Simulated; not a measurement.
# ZrPbO3: the band gap up the ladder of functionals

One table from this session's results is given with a row withheld; the runs are named, their logs left out.

The runs shown are made with an electronic-structure code. PAW datasets, plane waves. The values are computed, spin-unpolarised, and not measurements.

### Starting point

The cell was relaxed beforehand with r2SCAN.

It is cubic, Pm-3m (No. 221); conventional cell a = 4.160 Å, 14.39 Å³ an atom. Near Zr stand 6 O at 2.08 Å; near Pb stand 12 O at 2.94 Å; near O stand 2 Zr at 2.08 Å and 4 Pb at 2.94 Å.

Coordinates:

```
Zr Pb O
1.0
     4.15953    0.00000    0.00000
     0.00000    4.15953    0.00000
     0.00000    0.00000    4.15953
Zr Pb O
1 1 3
Cartesian
  0.0000 0.0000 0.0000
  2.0798 2.0798 2.0798
  2.0798 0.0000 0.0000
  0.0000 0.0000 2.0798
  0.0000 2.0798 0.0000
```

Set-up of the first run:

Contents of input.yaml:

```yaml
crystal:
  lattice:
    - [4.1595314991, 0.0, 0.0]
    - [0.0, 4.1595314991, 0.0]
    - [0.0, 0.0, 4.1595314991]
  atoms:
    - { symbol: Zr, position: [0.0, 0.0, 0.0] }
    - { symbol: Pb, position: [0.5, 0.5, 0.5] }
    - { symbol: O, position: [0.5, 0.0, 0.0] }
    - { symbol: O, position: [0.0, 0.0, 0.5] }
    - { symbol: O, position: [0.0, 0.5, 0.0] }
kpoints:
  mp_grid: { grid: [6, 6, 6] }
  band_path:
    path:
      - [[0.0, 0.0, 0.0], [-1.276151145998e-51, 0.5, 5.061841724116e-70], [0.5, 0.5, 1.135774232238e-51], [0.0, 0.0, 0.0], [0.5, 0.5, 0.5], [-1.276151145998e-51, 0.5, 5.061841724116e-70]]
      - [[0.5, 0.5, 0.5], [0.5, 0.5, 1.135774232238e-51]]
    npoints: 10
hamiltonian:
  xc: pbe
scf:
  occupations: { method: fermi_dirac, width: 0.02 }
  n_extra_bands: 5
output:
  forces: true
  stress: true
  eigenvalues: true
  write_density: true
  write_potential: true
  elf: true
  volumetric_format: npy
```

Launch:

```console
dft run input.yaml --threads 4 --pin off --max-ram 5529MiB --backend cpu --events-out ev --progress --plain --runs-dir out
```

Steps of the session up to this table: Band structure with PBE; r2SCAN; HSE06; PBE+SOC at the same geometry; PBE0; Single point with LDA; DDH-PBE0 at the same geometry; r2SCANh at the same geometry.

One of the session's tables, all rows but one given; the rest of the session is left out.

| level | gap (eV) |
| --- | --- |
| PBE | 2.39 |
| r2SCAN | 2.85 |
| HSE06 | 3.48 |
| PBE+SOC | 2.06 |
| PBE0 | 4.15 |
| LDA | 2.27 |
| DDH-PBE0 | 3.43 |
| r2SCANh | ? |

**Question.** Estimate the row for r2SCANh.

**Answer.** gap (eV): 3.51. In the column «gap (eV)» it lies between HSE06 (3.48) and PBE0 (4.15).

Meshes: PBE 6×6×6, r2SCAN 6×6×6, HSE06 4×4×4, PBE+SOC 6×6×6, PBE0 4×4×4, LDA 6×6×6, DDH-PBE0 4×4×4, r2SCANh 4×4×4

Against HSE06, PBE is short by 1.09 eV, at 69 % of it, and r2SCAN 82 %. PBE0 lies 0.67 eV above HSE06, which differs from it by screening the long-range exchange. The levels disagree on whether the gap is direct.

Limits of these values: Warnings in the runs' records: stress exchange threshold loose, stress scf threshold loose.

Timing: 8 timed runs behind this (inputs of 5 atoms) took 1.4 to 55 s of wall time each (median 24 s), on 4 threads of Arm Neoverse V1. For example: LDA single point, 1.4 s; PBE band structure, 2.1 s; r2SCAN single point, 2.5 s; PBE0 single point, 39 s; HSE06 single point, 40 s; r2SCANh single point, 55 s. This isn't a like-for-like benchmark. The hosts were shared, and the program was a development build.
